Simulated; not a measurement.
# YB7: a trial structure relaxed, part 3 of 3

Where does this trial cell of YB7 go when cell and atoms are let free?

DFT PBE, scalar-relativistic, plane waves, PAW. The steps go on from the part before.

### 4 Full relaxation

The end of the coarse run is made exact in the group found at a tolerance of 0.06 Å and reduced to its primitive cell.

The input, input.yaml:

```yaml
crystal:
  lattice:
    - [4.6178275349, 0.0, 0.0]
    - [0.0, 4.6178275349, 0.0]
    - [0.0, 0.0, 4.6178275349]
  atoms:
    - { symbol: "Y", position: [0.0, 0.0, 0.0] }
    - { symbol: B, position: [0.5, 0.5, 0.5] }
    - { symbol: B, position: [0.8372436651, 0.5, 0.5] }
    - { symbol: B, position: [0.1627563349, 0.5, 0.5] }
    - { symbol: B, position: [0.5, 0.8372436651, 0.5] }
    - { symbol: B, position: [0.5, 0.1627563349, 0.5] }
    - { symbol: B, position: [0.5, 0.5, 0.8372436651] }
    - { symbol: B, position: [0.5, 0.5, 0.1627563349] }
basis:
  ecutwfc: 420
kpoints:
  mp_grid: { grid: [8, 8, 8] }
hamiltonian:
  xc: pbe
scf:
  occupations: { method: gaussian, width: 0.1 }
output:
  forces: true
  stress: true
  eigenvalues: true
relax:
  adjacent_minimum: "off"
  f_tol: 0.01
  max_steps: 80
  cell: { stress_tol: 0.05 }
```

Started as:

```
$ dft run input.yaml --threads 1 --pin off --max-ram 2048MiB --backend cpu --events-out ev --progress --plain --runs-dir out
```

The log of the run:

```text
Warning: RAYON_NUM_THREADS=1 ignored (pool sized by the plan → 1); use --threads N
Engine: dft, x86_64-unknown-linux-gnu
Pseudopotentials: kind: paw
Pseudopotential: Y, paw, valence charge 11, recommended cutoff 420 eV (normal), Y.paw
Pseudopotential: B, paw, valence charge 3, recommended cutoff 420 eV (normal), B.paw
Functional definition: PBE
  parameter kappa = 0.804
  parameter beta = 0.06672455060314922
  exchange = pbe_x(kappa = kappa, mu = beta*pi^2/3)
  correlation = pbe_c(beta = beta)
Crystal: 8 atoms, lattice volume = 98.472 Å³
Basis set: ecut = 420 eV, 1935 PW (Γ), exchange–correlation on 64×64×64 points (8 copies of the dense FFT grid, shifted against one another)
Bands: 24, of which v1, the nominal top of the filled ones, is band 16 counted from 1 (15 counted from 0)
Symmetry: 48 space group operations
Space group: Pm-3m (ITA 221), of the structure as read, at distance tolerance 4.6e-5 Å
k-points: 35 of 512
Non-local potential: Y, projectors of the file, l = 0: 3, l = 1: 2, l = 2: 2, l = 3: 1
Non-local potential: B, projectors of the file, l = 0: 2, l = 1: 2, l = 2: 1
PAW form: soft (Blöchl's): semilocal exchange-correlation on the pseudo side does not see the compensation charge
PAW one-centre angular grid: Y, 590 points (default); XC on 64 Gauss nodes
PAW one-centre angular grid: B, 110 points (default); XC on 64 Gauss nodes
Initial density: superposition of atomic densities (neutral atoms: chi_scale 0, normalization atom), corrected by the library's trained network
Initial wavefunctions: pseudopotential atomic-orbital guess
Functional: x = pbe(κ = 0.804, μ = 0.2195149727645171), c = pbe(β = 0.06672455060314922)
SCF iter   1: F=—  HF=-4932.704595 eV  |F-HF|=—  |Δ(HF+E_count)|=         —  Δρ=9.36e-3  dr2=1.13e-1  ethr=1.77e-3  ⟨swp⟩=6.5  Hψ=4203  notcnv=0
preconditioner: auto → Kerker (q_TF=auto, 2.262 Å⁻¹)  [metal: Δε(μ)=0.070 eV  Ē_g=8.581 eV  σ=0.100 eV  W_gap=0.37  n_scr=18 (ndim 8)  ℏωp=18.3 eV  f_vac=0.000  D(μ)=1.80/eV (n_scr^D=6)]
SCF iter   2: F=—  HF=-4932.684094 eV  |F-HF|=—  |Δ(HF+E_count)|=   2.05e-2  Δρ=5.64e-3  dr2=3.79e-2  ethr=3.54e-4  ⟨swp⟩=1.1  Hψ=1130  notcnv=0  defer=6
SCF iter   3: F=—  HF=-4932.673703 eV  |F-HF|=—  |Δ(HF+E_count)|=   1.04e-2  Δρ=4.73e-4  dr2=2.89e-4  ethr=1.18e-4  ⟨swp⟩=2.1  Hψ=1121  notcnv=0  defer=6
SCF iter   4: F=—  HF=-4932.673695 eV  |F-HF|=—  |Δ(HF+E_count)|=   8.07e-6  Δρ=1.77e-4  dr2=2.56e-5  ethr=9.04e-7  ⟨swp⟩=2.0  Hψ=1208  notcnv=0  defer=6
SCF iter   5: F=—  HF=-4932.673688 eV  |F-HF|=—  |Δ(HF+E_count)|=   7.41e-6  Δρ=3.99e-5  dr2=1.47e-6  ethr=7.99e-8  ⟨swp⟩=2.7  Hψ=1319  notcnv=0  defer=29
SCF iter   6: F=-4932.673689 eV  HF=-4932.673689 eV  |F-HF|=2.66e-8  |Δ(HF+E_count)|=   6.10e-7  Δρ=7.25e-6  dr2=4.72e-8  ethr=3.13e-10  ⟨swp⟩=10.3  Hψ=4397  notcnv=0
SCF 1 converged in 6 iterations: F = -4932.673689 eV  dr2 = 4.72e-8
relax step   1: F+E_penalty+E_count = -4932.67368865 eV  Δ(F+E_penalty+E_count) = +0.000e0 eV  max|allowed force component| = 3.176e-1 eV/Å  Δτ_max = 0.0000 Å  P = +0.451 GPa  Ω = 98.472 Å³  (6 SCF iters, dr2 threshold 1.00e-7 eV, accepted)
Crystal: 8 atoms, lattice volume = 98.641 Å³
Initial density: handed on by an earlier stage of this run
Initial wavefunctions: those handed on with the density
iter 1 solved again at ethr=2.52e-6 eV; its pass at ethr=3.10e-3 eV (dr2=8.05e-4 eV) is discarded
SCF iter   1: F=—  HF=-4932.677217 eV  |F-HF|=—  |Δ(HF+E_count)|=         —  Δρ=6.91e-4  dr2=7.43e-4  ethr=2.52e-6  ⟨swp⟩=1.7  Hψ=3934  notcnv=0
preconditioner: auto → Kerker (q_TF=auto, 2.262 Å⁻¹)  [metal: Δε(μ)=0.029 eV  Ē_g=8.612 eV  σ=0.100 eV  W_gap=0.16  n_scr=18 (ndim 8)  ℏωp=18.3 eV  f_vac=0.000  D(μ)=1.79/eV (n_scr^D=6)]
SCF iter   2: F=—  HF=-4932.676995 eV  |F-HF|=—  |Δ(HF+E_count)|=   2.22e-4  Δρ=3.32e-4  dr2=1.91e-4  ethr=2.32e-6  ⟨swp⟩=2.2  Hψ=1148  notcnv=0
SCF iter   3: F=—  HF=-4932.676928 eV  |F-HF|=—  |Δ(HF+E_count)|=   6.69e-5  Δρ=4.64e-5  dr2=2.91e-6  ethr=5.96e-7  ⟨swp⟩=2.0  Hψ=1265  notcnv=0
SCF iter   4: F=-4932.676927 eV  HF=-4932.676927 eV  |F-HF|=1.25e-7  |Δ(HF+E_count)|=   1.02e-6  Δρ=9.14e-6  dr2=1.88e-7  ethr=2.50e-9  ⟨swp⟩=6.9  Hψ=3962  notcnv=0
SCF 2 converged in 4 iterations: F = -4932.676927 eV  dr2 = 1.88e-7
relax step   2: F+E_penalty+E_count = -4932.67692689 eV  Δ(F+E_penalty+E_count) = -3.238e-3 eV  max|allowed force component| = 1.482e-1 eV/Å  Δτ_max = 0.0021 Å  P = +0.345 GPa  Ω = 98.641 Å³  energy of the carried Pulay correction = -1.827e-4 eV  (4 SCF iters, dr2 threshold 8.00e-7 eV, accepted)
Crystal: 8 atoms, lattice volume = 99.030 Å³
iter 1 solved again at ethr=4.52e-6 eV; its pass at ethr=3.10e-3 eV (dr2=1.45e-3 eV) is discarded
SCF iter   1: F=—  HF=-4932.678233 eV  |F-HF|=—  |Δ(HF+E_count)|=         —  Δρ=7.56e-4  dr2=1.26e-3  ethr=4.52e-6  ⟨swp⟩=1.5  Hψ=3975  notcnv=0
preconditioner: auto → Kerker (q_TF=auto, 2.260 Å⁻¹)  [metal: Δε(μ)=0.031 eV  Ē_g=8.572 eV  σ=0.100 eV  W_gap=0.17  n_scr=18 (ndim 8)  ℏωp=18.3 eV  f_vac=0.000  D(μ)=1.81/eV (n_scr^D=6)]
SCF iter   2: F=—  HF=-4932.677911 eV  |F-HF|=—  |Δ(HF+E_count)|=   3.22e-4  Δρ=3.80e-4  dr2=3.63e-4  ethr=3.94e-6  ⟨swp⟩=2.0  Hψ=1137  notcnv=0
SCF iter   3: F=—  HF=-4932.677779 eV  |F-HF|=—  |Δ(HF+E_count)|=   1.32e-4  Δρ=6.60e-5  dr2=5.40e-6  ethr=1.13e-6  ⟨swp⟩=2.0  Hψ=1265  notcnv=0
SCF iter   4: F=-4932.677777 eV  HF=-4932.677778 eV  |F-HF|=3.72e-7  |Δ(HF+E_count)|=   1.66e-6  Δρ=1.75e-5  dr2=5.25e-7  ethr=2.50e-9  ⟨swp⟩=7.4  Hψ=4047  notcnv=0
SCF 3 converged in 4 iterations: F = -4932.677777 eV  dr2 = 5.25e-7
relax step   3: F+E_penalty+E_count = -4932.67777716 eV  Δ(F+E_penalty+E_count) = -8.503e-4 eV  max|allowed force component| = 3.036e-3 eV/Å  Δτ_max = 0.0020 Å  P = -0.033 GPa  Ω = 99.030 Å³  energy of the carried Pulay correction = -6.024e-4 eV  (4 SCF iters, dr2 threshold 8.00e-7 eV, accepted)
Initial wavefunctions: pseudopotential atomic-orbital guess (no wavefunctions were taken with the density)
iter 1 solved again at ethr=1.03e-7 eV; its pass at ethr=3.10e-3 eV (dr2=3.29e-5 eV) is discarded
SCF iter   1: F=—  HF=-4932.678435 eV  |F-HF|=—  |Δ(HF+E_count)|=         —  Δρ=2.28e-5  dr2=5.30e-7  ethr=1.03e-7  ⟨swp⟩=3.8  Hψ=6710  notcnv=0
preconditioner: auto → Kerker (q_TF=auto, 2.260 Å⁻¹)  [metal: Δε(μ)=0.024 eV  Ē_g=8.580 eV  σ=0.100 eV  W_gap=0.14  n_scr=18 (ndim 8)  ℏωp=18.3 eV  f_vac=0.000  D(μ)=1.80/eV (n_scr^D=6)]
SCF iter   2: F=—  HF=-4932.678423 eV  |F-HF|=—  |Δ(HF+E_count)|=   1.25e-5  Δρ=1.20e-5  dr2=1.69e-7  ethr=1.66e-9  ⟨swp⟩=2.2  Hψ=1207  notcnv=0
SCF iter   3: F=—  HF=-4932.678423 eV  |F-HF|=—  |Δ(HF+E_count)|=   2.23e-8  Δρ=2.70e-6  dr2=1.39e-8  ethr=5.28e-10  ⟨swp⟩=2.0  Hψ=1248  notcnv=0
SCF iter   4: F=—  HF=-4932.678423 eV  |F-HF|=—  |Δ(HF+E_count)|=  4.27e-11  Δρ=5.34e-7  dr2=2.67e-10  ethr=4.35e-11  ⟨swp⟩=3.0  Hψ=1458  notcnv=0
SCF iter   5: F=-4932.678423 eV  HF=-4932.678423 eV  |F-HF|=1.36e-11  |Δ(HF+E_count)|=  2.09e-10  Δρ=1.28e-7  dr2=1.65e-11  ethr=1.00e-12  ⟨swp⟩=6.9  Hψ=3497  notcnv=0
SCF 4 converged in 5 iterations: F = -4932.678423 eV  dr2 = 1.65e-11
relax step   4: F+E_penalty+E_count = -4932.67842258 eV  Δ(F+E_penalty+E_count) = -6.454e-4 eV  max|allowed force component| = 2.454e-3 eV/Å  Δτ_max = 0.0000 Å  P = -0.026 GPa  Ω = 99.030 Å³  stress off target by 2.64e-2 GPa  SCF on the basis re-selected at this cell (its energy is not comparable with the rows above)  (5 SCF iters)
basis re-selected at this cell: Δ(F+E_penalty+E_count) = -6.454e-4 eV, ΔP = +0.007 GPa vs the last step (what re-selecting the basis moved, of the pressure what is left beyond the Pulay correction that the steps carried, after the strain that the cell walked since its last selection, with what the two solves' SCF thresholds leave and, on support functions, any second-order correction that the steps lacked; it is no measure of the basis error at this ecutwfc). This SCF's stress stands 2.64e-2 GPa from its target on what of the cell is left free (relax.cell.stress_tol is 5.00e-2 GPa) and its largest allowed force component is 2.45e-3 eV/Å (relax.f_tol is 1.00e-2 eV/Å): within both
SCF converged after 5 iterations
Free energy (F): -4932.678423 eV
Harris-Foulkes:  -4932.678423 eV  (|F-HF|=1.36e-11)
Internal energy: -4932.669413 eV  (E = F + TS)
E sigma→0 (E₀):  -4932.673918 eV
Entropy (-TS):   -0.009010 eV (-1.126 meV/atom)
Fermi energy:    8.313798 eV
--- Per-component energies (eV) ---
  E_band       = -131.863797
  E_kinetic    = 637.949279
  E_local      = -934.699613  (includes V_loc(G=0)·N_el)
  E_nonlocal   = 134.494694
  E_hartree    = 280.642474
  E_xc         = -393.038291
  E_vxc        = -458.842051  (∫ρ·V_xc dr)
  E_paw        = -3375.844787  (= ΣΔE_a)
  E_vpaw       = -72.051025  (= ΣTr[D̂ρ^β])
  E_aug_tail   = -0.000017  (compensation charges beyond the density's cutoff)
  E_ewald      = -1282.173150
  E_smearing   = -0.009010  (= −TS)
  E_closure    = 0.000000  (closes the sum)
  Σ components = -4932.678423   (vs F -4932.678423, Δ=0.00e0)
--- Forces (eV/Å), atoms counted from 1 ---
  atom   1  Y      0.00000000    -0.00000000     0.00000000
  atom   2  B     -0.00000000    -0.00000000     0.00000000
  atom   3  B      0.00245368    -0.00000000     0.00000000
  atom   4  B     -0.00245368     0.00000000    -0.00000000
  atom   5  B     -0.00000000     0.00245368    -0.00000000
  atom   6  B      0.00000000    -0.00245368     0.00000000
  atom   7  B     -0.00000000    -0.00000000     0.00245368
  atom   8  B      0.00000000     0.00000000    -0.00245368
  max |Σ_I F_I| component: 2.07e-17 eV/Å
--- Stress (GPa, compression-positive) ---
       -0.026426      -0.000000      -0.000000
       -0.000000      -0.026426       0.000000
       -0.000000       0.000000      -0.026426
  P = ⅓ Tr σ = -0.0264 GPa (-0.264 kbar)
--- Band table (eV; the first three rows and the last of 35) ---
  k-point 0: bands = ["-36.2702", "-16.1411", "-16.1411", "-16.1411", "-7.2065", "-1.4182", "-1.4182", "-1.4182", "-0.2262", "0.1958", "0.1958", "7.1948", "7.1948", "7.1948", "7.6406", "7.6406", "7.6406", "8.2383", "8.2383", "8.2383", "8.8262", "8.8262", "9.7132", "10.5168"]
  k-point 1: bands = ["-36.2701", "-16.1441", "-16.1407", "-16.1407", "-7.1764", "-1.7827", "-1.3947", "-1.3947", "-0.1012", "0.2170", "0.5216", "6.3545", "6.3545", "7.1823", "7.2517", "7.8692", "7.8692", "7.8806", "8.8009", "8.8009", "8.9422", "9.3596", "10.1686", "10.3824"]
  k-point 2: bands = ["-36.2699", "-16.1516", "-16.1399", "-16.1399", "-7.1001", "-2.3478", "-1.3359", "-1.3359", "-0.0010", "0.2698", "1.2064", "5.5239", "5.5239", "6.5499", "7.3386", "7.4071", "7.5482", "7.5482", "9.2527", "9.9888", "9.9888", "10.0507", "10.1917", "10.9968"]
  k-point 34: bands = ["-36.2686", "-16.1558", "-16.1558", "-16.1558", "-6.6393", "-2.4752", "-2.4752", "-2.4752", "2.1423", "2.1423", "2.1423", "3.0418", "3.0418", "3.0418", "9.5720", "9.8910", "9.8910", "9.8910", "10.3114", "10.3114", "10.3501", "10.3501", "10.4828", "10.4828"]
--- Relaxed structure (3 steps of the walk, 3 accepted, 1 SCFs on fresh bases) ---
  F+E_penalty+E_count = -4932.67842258 eV   max|allowed force component| = 2.454e-3 eV/Å   (the final SCF, on the basis selected at the relaxed cell)
  cell:  # Å, volume = 99.0297 Å³
    - [4.626528199519098, -6.419766481290786e-35, 2.5679065925163143e-34]
    - [-6.419766481290786e-35, 4.626528199519098, -3.209883240645393e-35]
    - [1.925929944387236e-34, -3.209883240645393e-35, 4.626528199519098]
  atoms:
    - { symbol: Y, position: [-1.1739309927574057e-20, -2.347861985514757e-20, 5.560854261249328e-35] }
    - { symbol: B, position: [0.5, 0.5, 0.5] }
    - { symbol: B, position: [0.8381403096585046, 0.5, 0.5] }
    - { symbol: B, position: [0.16185969034149528, 0.5, 0.5] }
    - { symbol: B, position: [0.5, 0.8381403096585046, 0.5] }
    - { symbol: B, position: [0.5, 0.16185969034149528, 0.5] }
    - { symbol: B, position: [0.5, 0.5, 0.8381403096585046] }
    - { symbol: B, position: [0.5, 0.5, 0.16185969034149528] }
```

Wall time 13 s (1 thread of Intel Xeon Platinum 8488C (Sapphire Rapids), shared host); peak memory 0.45 GiB.

Step by step:

```
step  E - E(step 1) (eV/cell)  largest force component (eV/Å)  pressure (GPa)  volume (Å³)
   1                   0.0000                          0.3176            0.45        98.47
   2                  -0.0032                          0.1482            0.35        98.64
   3                  -0.0041                          0.0030           -0.03        99.03
   4                  -0.0047                          0.0025           -0.03        99.03
```

Step 1 is the start. Step 4 repeats the geometry before it on a plane-wave basis chosen anew for that cell, so its energy need not be comparable with the rows above.

|  | before | after | change |
| --- | --- | --- | --- |
| a (Å) | 4.618 | 4.627 | +0.2 % |
| b (Å) | 4.618 | 4.627 | +0.2 % |
| c (Å) | 4.618 | 4.627 | +0.2 % |
| volume (Å³/atom) | 12.31 | 12.38 | +0.6 % |
| shortest distance (Å) | 1.503 | 1.498 | -0.4 % |
| space group (0.01 Å) | Pm-3m | Pm-3m | same |

The run keeps the 48 symmetry operations of the start, so it could not have lowered the symmetry.

### 5 Changed: hubbard.sites [{species: Y, l: d, u_eff: 3.0}], hubbard.double_counting amf

The input, input.yaml:

```yaml
crystal:
  lattice:
    - [4.6265281995, 0.0, 0.0]
    - [0.0, 4.6265281995, 0.0]
    - [0.0, 0.0, 4.6265281995]
  atoms:
    - { symbol: "Y", position: [0.0, 0.0, 0.0] }
    - { symbol: B, position: [0.5, 0.5, 0.5] }
    - { symbol: B, position: [0.8381403097, 0.5, 0.5] }
    - { symbol: B, position: [0.1618596903, 0.5, 0.5] }
    - { symbol: B, position: [0.5, 0.8381403097, 0.5] }
    - { symbol: B, position: [0.5, 0.1618596903, 0.5] }
    - { symbol: B, position: [0.5, 0.5, 0.8381403097] }
    - { symbol: B, position: [0.5, 0.5, 0.1618596903] }
basis:
  ecutwfc: 420
kpoints:
  mp_grid: { grid: [8, 8, 8] }
hamiltonian:
  xc: pbe
  hubbard: { sites: [{ species: "Y", l: d, u_eff: 3.0 }], double_counting: amf }
scf:
  occupations: { method: gaussian, width: 0.1 }
output:
  forces: true
  eigenvalues: true
  stress: true
```

Started as:

```
$ dft run input.yaml --threads 1 --pin off --max-ram 2048MiB --backend cpu --events-out ev --progress --plain --runs-dir out
```

The log of the run (excerpt; [...] marks lines left out):

```text
Warning: RAYON_NUM_THREADS=1 ignored (pool sized by the plan → 1); use --threads N
Y: projections on atomic orbitals take those of the free atom [Ar 3d10] 4s2 4p6 4d1 5s2, of charge +0.00 (hamiltonian.pseudopotentials.projection_atoms); the dataset's partial waves leave at most 3.7e-6 of an orbital's norm unspanned inside its sphere
[...]
  atom   6  B      0.00000000    -0.00890528     0.00000000
  atom   7  B      0.00000000     0.00000000     0.00890528
  atom   8  B      0.00000000     0.00000000    -0.00890528
[...]
--- Stress (GPa, compression-positive) ---
       -0.004965       0.000000       0.000000
        0.000000      -0.004965       0.000000
        0.000000       0.000000      -0.004965
  P = ⅓ Tr σ = -0.0050 GPa (-0.050 kbar)
--- Band table (eV; the first three rows and the last of 35) ---
[... band rows left out ...]
[...]
Occupation matrices written to <dir>
```

Run time: 5.4 s. Hardware: 1 thread of Intel Xeon Platinum 8488C (Sapphire Rapids), shared host; peak memory 0.51 GiB.

| run | ending | energy change | pressure (GPa) | gap (eV) | force (eV/Å) | cycles | time |
| --- | --- | --- | --- | --- | --- | --- | --- |
| step 4 | converged | 0 | 0.0 | 0.00 | 0.00 | - | 13 s |
| variant | converged | -0.2 meV/atom (U changed: no physical gain or loss) | 0.0 | 0.00 | 0.01 | 9 | 5.4 s |

Changing the Hubbard U hardly moves the energy: -0.2 meV/atom.

### 6 Summary of results

This closing draws on all 3 parts. Changes of volume or cell count from the first structure of part 1.

| quantity | value |
| --- | --- |
| symmetry at the end (tolerance 0.05 Å) | space group Pm-3m (No. 221) |
| conventional cell | a = 4.627 Å, b = 4.627 Å, c = 4.627 Å, α = 90.00°, β = 90.00°, γ = 90.00° |
| volume | 12.38 Å³/atom |
| energy over the elements | +0.92 eV/atom |
| gap on the mesh | none (metal) |

**Reading.** The space group Pm-3m (No. 221) is kept, and the volume per atom grows by 16.1 % from the first guess. The formation energy is positive, so the separate elements lie lower. No finished test with a distortion of lower symmetry is shown, so the end may be a saddle point. Where forces pass 15 eV/Å atoms stand far too close, the PAW spheres overlap strongly and those numbers are rough.
